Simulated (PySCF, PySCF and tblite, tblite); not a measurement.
# C7H12Si: telling isomers apart by computed NMR, part 4 of 4

PySCF and tblite. Atoms count from 0. Earlier steps stand in the parts before.

### Step 21. Shieldings, isomer C, conformer 1: PW91/pcSseg-1

What the job is given:

```
{"job": {"xc": "PW91", "basis": "pcSseg-1", "scf": {"conv": 1e-06}, "kind": "nmr", "pop": false}, "charge": 0, "multiplicity": 1}
Si     2.722035    -0.700149     0.370260
C      0.999816    -0.161757    -0.082478
C      0.228793    -0.561126    -1.120038
C     -1.116039     0.112539    -1.023688
C     -1.817416    -0.553498     0.190173
C     -0.966966    -0.075987     1.386037
C      0.110860     0.808650     0.713961
C     -0.700353     1.460649    -0.414215
H      3.202142    -1.648739    -0.617135
H      2.728996    -1.320259     1.684011
H      3.607591     0.450784     0.412853
H      0.472990    -1.291105    -1.879969
H     -1.715976     0.132692    -1.933835
H     -1.829503    -1.641189     0.097317
H     -2.847964    -0.200248     0.269683
H     -0.517965    -0.908309     1.932194
H     -1.563959     0.514362     2.085241
H      0.627693     1.480052     1.401979
H     -0.086393     2.059229    -1.089206
H     -1.543532     2.054087    -0.055398
```

What it wrote:

```text
final grid: 154848 points
cycle   1  E = -563.1403296709  dE =  7.300e-01  |g| = 5.924e-01  |ddm| = 4.064e+00
cycle   2  E = -562.9275951891  dE =  2.127e-01  |g| = 1.086e+00  |ddm| = 1.862e+00
cycle   3  E = -563.2391981847  dE = -3.116e-01  |g| = 1.037e-01  |ddm| = 1.406e+00
cycle   4  E = -563.2412364498  dE = -2.038e-03  |g| = 4.667e-02  |ddm| = 1.594e-01
cycle   5  E = -563.2416248145  dE = -3.884e-04  |g| = 2.495e-02  |ddm| = 6.225e-02
cycle   6  E = -563.2417671666  dE = -1.424e-04  |g| = 1.060e-02  |ddm| = 3.018e-02
cycle   7  E = -563.2417952106  dE = -2.804e-05  |g| = 8.666e-04  |ddm| = 8.933e-03
cycle   8  E = -563.2417954027  dE = -1.920e-07  |g| = 2.730e-04  |ddm| = 1.543e-03
converged SCF energy = -563.2417954027

GIAO shielding tensors (ppm)
atom      isotropic    diamagn.    paramagn.     s11        s22        s33       span
  0 Si     422.163     882.199    -460.035    379.570    423.544    463.376     83.806
  1 C       32.808     255.277    -222.469    -62.805      0.288    160.941    223.746
  2 C       19.336     250.677    -231.341    -94.694     15.181    137.521    232.215
  3 C      130.453     248.775    -118.322    120.292    128.935    142.132     21.839
  4 C      151.586     247.650     -96.064    136.332    149.701    168.724     32.392
  5 C      152.879     247.385     -94.506    139.210    150.211    169.215     30.005
  6 C      127.353     244.594    -117.241    117.765    125.893    138.400     20.635
  7 C      126.500     248.389    -121.889     98.945    130.446    150.110     51.165
  8 H       27.738      29.067      -1.329     24.056     26.395     32.763      8.707
  9 H       27.558      29.196      -1.638     23.938     26.241     32.494      8.556
 10 H       27.538      29.068      -1.529     24.096     25.897     32.622      8.526
 11 H       24.584      33.004      -8.420     23.061     24.381     26.310      3.250
 12 H       28.666      31.822      -3.156     25.210     26.011     34.778      9.568
 13 H       30.439      29.962       0.477     25.995     27.381     37.942     11.947
 14 H       29.703      29.766      -0.063     25.021     27.136     36.952     11.931
 15 H       30.464      30.339       0.125     25.618     28.189     37.585     11.967
 16 H       29.741      30.055      -0.314     24.984     27.284     36.956     11.971
 17 H       28.577      32.203      -3.626     25.151     26.869     33.711      8.559
 18 H       30.064      31.026      -0.961     26.524     27.228     36.442      9.917
 19 H       30.392      31.470      -1.077     26.109     26.871     38.197     12.087
```

It took 41 s on 1 thread of Arm Neoverse V1, shared host; peak memory 0.99 GiB.

Key values: HOMO -5.95 eV, LUMO -1.18 eV; dipole 1.08 D.

### Step 22. Single-point energy, isomer C, conformer 1: wB97X/6-31+G*

Changed since step 21:

```diff
@@ -1,2 +1,2 @@
-{"job": {"xc": "PW91", "basis": "pcSseg-1", "scf": {"conv": 1e-06}, "kind": "nmr", "pop": false}, "charge": 0, "multiplicity": 1}
+{"job": {"xc": "wB97X", "basis": "6-31+G*", "kind": "sp"}, "charge": 0, "multiplicity": 1}
 Si     2.722035    -0.700149     0.370260
```

What it wrote:

```text
coarse grid: 16672 points
cycle   1  E = -563.3862059446  dE =  1.576e+00  |g| = 2.693e-01  |ddm| = 5.853e+00
cycle   2  E = -563.4093909411  dE = -2.318e-02  |g| = 1.274e-01  |ddm| = 1.466e+00
cycle   3  E = -563.4133573230  dE = -3.966e-03  |g| = 5.639e-02  |ddm| = 7.558e-01
cycle   4  E = -563.4142427375  dE = -8.854e-04  |g| = 1.055e-02  |ddm| = 2.249e-01
cycle   5  E = -563.4142736893  dE = -3.095e-05  |g| = 3.965e-03  |ddm| = 7.483e-02
cycle   6  E = -563.4142789121  dE = -5.223e-06  |g| = 1.102e-03  |ddm| = 2.612e-02
final grid: 154848 points
cycle   7  E = -563.3384924323  dE = -1.215e-04  |g| = 4.788e-03  |ddm| = 2.256e-01
cycle   8  E = -563.3384963208  dE = -3.889e-06  |g| = 3.882e-03  |ddm| = 2.960e-02
cycle   9  E = -563.3384998555  dE = -3.535e-06  |g| = 4.459e-04  |ddm| = 1.145e-02
cycle  10  E = -563.3384999379  dE = -8.236e-08  |g| = 2.139e-04  |ddm| = 4.662e-03
cycle  11  E = -563.3384999494  dE = -1.153e-08  |g| = 4.517e-05  |ddm| = 7.446e-04
cycle  12  E = -563.3384999505  dE = -1.049e-09  |g| = 1.744e-05  |ddm| = 3.109e-04
cycle  13  E = -563.3384999506  dE = -1.259e-10  |g| = 5.235e-06  |ddm| = 1.038e-04
converged SCF energy = -563.3384999506
```

It took 18 s on 1 thread of Arm Neoverse V1, shared host; peak memory 0.82 GiB.

Key values: HOMO -9.17 eV, LUMO 1.69 eV; dipole 1.02 D.

### Step 23. Averages, isomer C: properties at PW91/pcSseg-1

What the job is given:

```
{"job": {"study": "conf", "smiles": "[SiH3]C1=C[C@H]2CC[C@@H]1C2", "search": {"seed": 3719, "n_embed": 45, "ff_keep": 10, "window": 2.5, "nmax": 2, "temps": [250, 298.15, 350], "t_ref": 298.15, "order": 0.001}, "level": {"nmr": {"xc": "PW91", "basis": "pcSseg-1", "scf": {"conv": 1e-06}}, "sp": {"xc": "wB97X", "basis": "6-31+G*"}, "alter": {"geometry": "GFN1-xTB"}, "change": "PW91/pcSseg-1; energies wB97X/6-31+G*; conv 1e-06; GFN1-xTB geometries"}, "kind": "conf"}, "charge": 0, "multiplicity": 1}
Si     2.722035    -0.700149     0.370260
C      0.999816    -0.161757    -0.082478
C      0.228793    -0.561126    -1.120038
C     -1.116039     0.112539    -1.023688
C     -1.817416    -0.553498     0.190173
C     -0.966966    -0.075987     1.386037
C      0.110860     0.808650     0.713961
C     -0.700353     1.460649    -0.414215
H      3.202142    -1.648739    -0.617135
H      2.728996    -1.320259     1.684011
H      3.607591     0.450784     0.412853
H      0.472990    -1.291105    -1.879969
H     -1.715976     0.132692    -1.933835
H     -1.829503    -1.641189     0.097317
H     -2.847964    -0.200248     0.269683
H     -0.517965    -0.908309     1.932194
H     -1.563959     0.514362     2.085241
H      0.627693     1.480052     1.401979
H     -0.086393     2.059229    -1.089206
H     -1.543532     2.054087    -0.055398
```

What it wrote:

```text
conformer  sym    E(xTB)   E(DFT)   G(298.15 K)  weight  dipole/D
    1     C1      0.000    0.000    0.000   1.0000    1.019

mean shielding (ppm) by class
class atoms           250 K   298.15 K      350 K
  0 Si 0            422.163    422.163    422.163
  1 C  1             32.808     32.808     32.808
  2 C  2             19.336     19.336     19.336
  3 C  3            130.453    130.453    130.453
  4 C  4            151.586    151.586    151.586
  5 C  5            152.879    152.879    152.879
  6 C  6            127.353    127.353    127.353
  7 C  7              126.5      126.5      126.5
  8 H  8,9,10        27.611     27.611     27.611
  9 H  11            24.584     24.584     24.584
 10 H  12            28.666     28.666     28.666
 11 H  13            30.439     30.439     30.439
 12 H  14            29.703     29.703     29.703
 13 H  15            30.464     30.464     30.464
 14 H  16            29.741     29.741     29.741
 15 H  17            28.577     28.577     28.577
 16 H  18            30.064     30.064     30.064
 17 H  19            30.392     30.392     30.392
```

Run time: 59 s. Hardware: 1 thread of Arm Neoverse V1, shared host. This counts the runs that the step sums up.

Against the first level, at 298 K (shieldings, ppm; largest changes first):

| atoms | mPW1PW91/pcSseg-1 in acetonitrile | PW91/pcSseg-1 | change |
| --- | --- | --- | --- |
| C6 | 137.2 | 127.4 | -9.9 |
| Si0 | 431.9 | 422.2 | -9.8 |
| C3 | 139.0 | 130.5 | -8.6 |
| C7 | 134.1 | 126.5 | -7.6 |
| C4 | 158.9 | 151.6 | -7.3 |
| C5 | 159.7 | 152.9 | -6.9 |
| C1 | 39.2 | 32.8 | -6.4 |
| C2 | 24.6 | 19.3 | -5.2 |
| H18 | 30.41 | 30.06 | -0.34 |
| H15 | 30.77 | 30.46 | -0.31 |

Weights: from B3LYP/def2-SVP in acetonitrile energies 1: 100 %; from wB97X/6-31+G* energies 1: 100 % (with a dispersion term where the level has one and the same thermal terms, so they don't follow from the SCF energies alone). Times: 57 s and 59 s.

### Step 24. The test of assignment

What the job is given:

```
{"job": {"study": "set", "relation": "regioisomers", "members": [{"smiles": "[SiH3:1][C@H:2]1[C@H:3]2[CH:4]=[CH:5][C@@H:6]1[CH2:7][CH2:8]2"}, {"smiles": "[SiH3:1][C@H:2]1[CH2:3][C@H:4]2[CH:5]=[CH:6][C@@H:7]1[CH2:8]2"}, {"smiles": "[SiH3:1][C:2]1=[CH:3][C@H:4]2[CH2:5][CH2:6][C@@H:7]1[CH2:8]2"}, {"smiles": "[SiH3:1][C@:2]12[CH:3]=[CH:4][C@H:5]([CH2:6][CH2:7]1)[CH2:8]2"}], "charge": 0, "search": {"seed": 3719, "n_embed": 45, "ff_keep": 10, "window": 2.5, "nmax": 2, "temps": [250, 298.15, 350], "t_ref": 298.15, "order": 0.001}, "level": {"nmr": {"xc": "mPW1PW91", "basis": "pcSseg-1", "solvent": "acetonitrile"}, "sp": {"xc": "B3LYP", "basis": "def2-SVP", "solvent": "acetonitrile"}}, "dp4": {"C": [1.5, 10], "H": [0.15, 10]}, "second_levels": [{"nmr": {"xc": "WP04", "basis": "pcSseg-1", "solvent": "cyclohexane"}, "wide": true, "sp": {"xc": "B3LYP", "basis": "pcseg-1", "solvent": "cyclohexane"}, "change": "WP04/pcSseg-1; solvent cyclohexane; energies B3LYP/pcseg-1"}, {"nmr": {"xc": "PW91", "basis": "pcSseg-1", "scf": {"conv": 1e-06}}, "wide": true, "sp": {"xc": "wB97X", "basis": "6-31+G*"}, "alter": {"geometry": "GFN1-xTB"}, "change": "PW91/pcSseg-1; energies wB97X/6-31+G*; conv 1e-06; GFN1-xTB geometries"}], "kind": "set"}, "charge": 0, "multiplicity": 1}
Si     2.498245     0.187034    -0.128378
C      0.739533    -0.472811    -0.395119
C     -0.168050    -0.502030     0.843421
C     -0.424683     0.966389     1.043578
C     -0.454373     1.530541    -0.156695
C     -0.218171     0.444274    -1.169842
C     -1.510648    -0.408673    -1.159690
C     -1.475884    -1.063546     0.233342
H      3.157503     0.253724    -1.435857
H      2.512889     1.508803     0.493647
H      3.211439    -0.765204     0.727902
H      0.792370    -1.461977    -0.861362
H      0.188355    -1.048792     1.713782
H     -0.620779     1.419663     1.998557
H     -0.680842     2.550865    -0.408561
H      0.091833     0.771907    -2.159900
H     -2.397060     0.207605    -1.307840
H     -1.478097    -1.155607    -1.952963
H     -2.343561    -0.801354     0.838212
H     -1.425168    -2.150131     0.162519
```

What it wrote:

```text
isomer  G rel   conformers  SMILES
A     5.437      1   [SiH3][C@@H]1[C@@H]2C=C[C@H]1CC2
B     5.279      1   [SiH3][C@H]1C[C@H]2C=C[C@@H]1C2
C     0.000      1   [SiH3]C1=C[C@H]2CC[C@@H]1C2
D     4.214      1   [SiH3][C@]12C=C[C@H](CC1)C2

signals of isomer C at the second level: probabilities [0.0, 0.0, 1.0, 0.0]

signals of isomer C at the second level: probabilities [0.0, 0.0, 1.0, 0.0]
```

The 4 candidates (regioisomers), with energies and dipoles from their ensembles above, at 298 K; shieldings at mPW1PW91/pcSseg-1 in acetonitrile:

| isomer | SMILES | conformers | ΔE | ΔG | μ rms (D) |
| --- | --- | --- | --- | --- | --- |
| A | [SiH3][C@@H]1[C@@H]2C=C[C@H]1CC2 | 1 | 5.43 | 5.44 | 1.20 |
| B | [SiH3][C@H]1C[C@H]2C=C[C@@H]1C2 | 1 | 5.16 | 5.28 | 1.00 |
| C | [SiH3]C1=C[C@H]2CC[C@@H]1C2 | 1 | 0.00 | 0.00 | 1.24 |
| D | [SiH3][C@]12C=C[C@H](CC1)C2 | 1 | 4.30 | 4.21 | 0.97 |

Energies in kcal/mol.

The signals of isomer C, computed at a second level (WP04/pcSseg-1 in cyclohexane), stand in for a spectrum. The test takes 7 C values, 9 H values (hydrogens on carbon alone). Each candidate's shieldings are matched to them as sorted lists by a straight-line fit, or by a shift alone where signals are few or close (slope 1; a small slope inflates the errors), and the errors are weighed by Student-t tails (C: width 1.5 ppm, H: width 0.15 ppm).

| candidate | C slope | C mean error | C largest | H slope | H mean error | H largest | P(C) | P(H) | P(all) |
| --- | --- | --- | --- | --- | --- | --- | --- | --- | --- |
| A | 0.95 | 2.0 | 5.6 | 0.99 | 0.81 | 3.12 | 0.0 | 0.0 | 0.0 |
| B | 0.95 | 3.5 | 7.3 | 1.01 | 0.80 | 3.09 | 0.0 | 0.0 | 0.0 |
| C | 1.04 | 0.9 | 2.0 | 1.09 | 0.04 | 0.08 | 100.0 | 100.0 | 100.0 |
| D | 0.96 | 4.8 | 9.9 | 1.07 | 0.65 | 2.90 | 0.0 | 0.0 | 0.0 |

Errors in ppm, probabilities in per cent.

The signals of isomer C, computed at a second level (PW91/pcSseg-1 on GFN1-xTB geometries), stand in for a spectrum. The test takes 7 C values, 9 H values (hydrogens on carbon alone). Each candidate's shieldings are matched to them as sorted lists by a straight-line fit, or by a shift alone where signals are few or close (slope 1; a small slope inflates the errors), and the errors are weighed by Student-t tails (C: width 1.5 ppm, H: width 0.15 ppm).

| candidate | C slope | C mean error | C largest | H slope | H mean error | H largest | P(C) | P(H) | P(all) |
| --- | --- | --- | --- | --- | --- | --- | --- | --- | --- |
| A | 0.93 | 3.0 | 7.5 | 0.94 | 0.82 | 3.14 | 0.0 | 0.0 | 0.0 |
| B | 0.94 | 3.9 | 5.9 | 0.96 | 0.81 | 3.12 | 0.0 | 0.0 | 0.0 |
| C | 1.02 | 0.9 | 2.1 | 1.02 | 0.04 | 0.09 | 100.0 | 100.0 | 100.0 |
| D | 0.94 | 5.7 | 10.6 | 1.01 | 0.65 | 2.93 | 0.0 | 0.0 | 0.0 |

Errors in ppm, probabilities in per cent.

### Step 25. Summary of results

This closing draws on all 4 parts.

| quantity | value |
| --- | --- |
| conformers, isomer A | 1; the first in weight is no. 1 (Cs), 100 % at 298 K |
| root-mean-square dipole, isomer A | 1.20 D |
| averaged 13C shifts, isomer A (mPW1PW91/pcSseg-1 in acetonitrile) | 146.4, 50.4, 49.2, 29.7 ppm |
| averaged 1H shifts, isomer A (mPW1PW91/pcSseg-1 in acetonitrile) | 6.38, 3.60, 2.87, 1.90, 1.16, 1.09 ppm |
| averaged 29Si shifts, isomer A (mPW1PW91/pcSseg-1 in acetonitrile) | -72.5 ppm |
| conformers, isomer B | 1; the first in weight is no. 1 (C1), 100 % at 298 K |
| root-mean-square dipole, isomer B | 1.00 D |
| averaged 13C shifts, isomer B (mPW1PW91/pcSseg-1 in acetonitrile) | 145.9, 144.2, 55.8, 49.3, 46.9, 30.4, 20.9 ppm |
| averaged 1H shifts, isomer B (mPW1PW91/pcSseg-1 in acetonitrile) | 6.47, 6.45, 3.55, 2.89, 2.88, 2.14, 1.49, 1.47, 1.21, 0.86 ppm |
| averaged 29Si shifts, isomer B (mPW1PW91/pcSseg-1 in acetonitrile) | -66.7 ppm |
| conformers, isomer C | 1; the first in weight is no. 1 (C1), 100 % at 298 K |
| root-mean-square dipole, isomer C | 1.24 D |
| averaged 13C shifts, isomer C (mPW1PW91/pcSseg-1 in acetonitrile) | 162.4, 147.8, 52.9, 49.8, 48.0, 28.1, 27.3 ppm |
| averaged 1H shifts, isomer C (mPW1PW91/pcSseg-1 in acetonitrile) | 7.04, 4.08, 2.89, 2.87, 1.83, 1.80, 1.33, 1.18, 1.04, 0.97 ppm |
| averaged 29Si shifts, isomer C (mPW1PW91/pcSseg-1 in acetonitrile) | -84.2 ppm |
| conformers, isomer D | 1; the first in weight is no. 1 (C1), 100 % at 298 K |
| root-mean-square dipole, isomer D | 0.97 D |
| averaged 13C shifts, isomer D (mPW1PW91/pcSseg-1 in acetonitrile) | 146.8, 146.8, 56.6, 47.3, 38.0, 32.1, 29.4 ppm |
| averaged 1H shifts, isomer D (mPW1PW91/pcSseg-1 in acetonitrile) | 6.60, 6.27, 3.89, 2.92, 1.89, 1.80, 1.36, 1.15, 1.11, 1.10 ppm |
| averaged 29Si shifts, isomer D (mPW1PW91/pcSseg-1 in acetonitrile) | -66.1 ppm |
| lowest in free energy | isomer C |
| signals of C (WP04/pcSseg-1 in cyclohexane) | best fit C, 100 % |
| signals of C (PW91/pcSseg-1 on GFN1-xTB geometries) | best fit C, 100 % |

The search found one conformer for isomer A in the window, so the averages are its own values. The search found one conformer for isomer B in the window, so the averages are its own values. The search found one conformer for isomer C in the window, so the averages are its own values. The search found one conformer for isomer D in the window, so the averages are its own values. Between mPW1PW91/pcSseg-1 in acetonitrile and PW91/pcSseg-1, C6 of isomer C changes most, by 9.9 ppm of raw shielding (the geometries differ too). The test names the right isomer, C, with 100 %. The stand-in spectrum is computed, so it shares conformers and some errors with the candidates; a measured one would test harder.
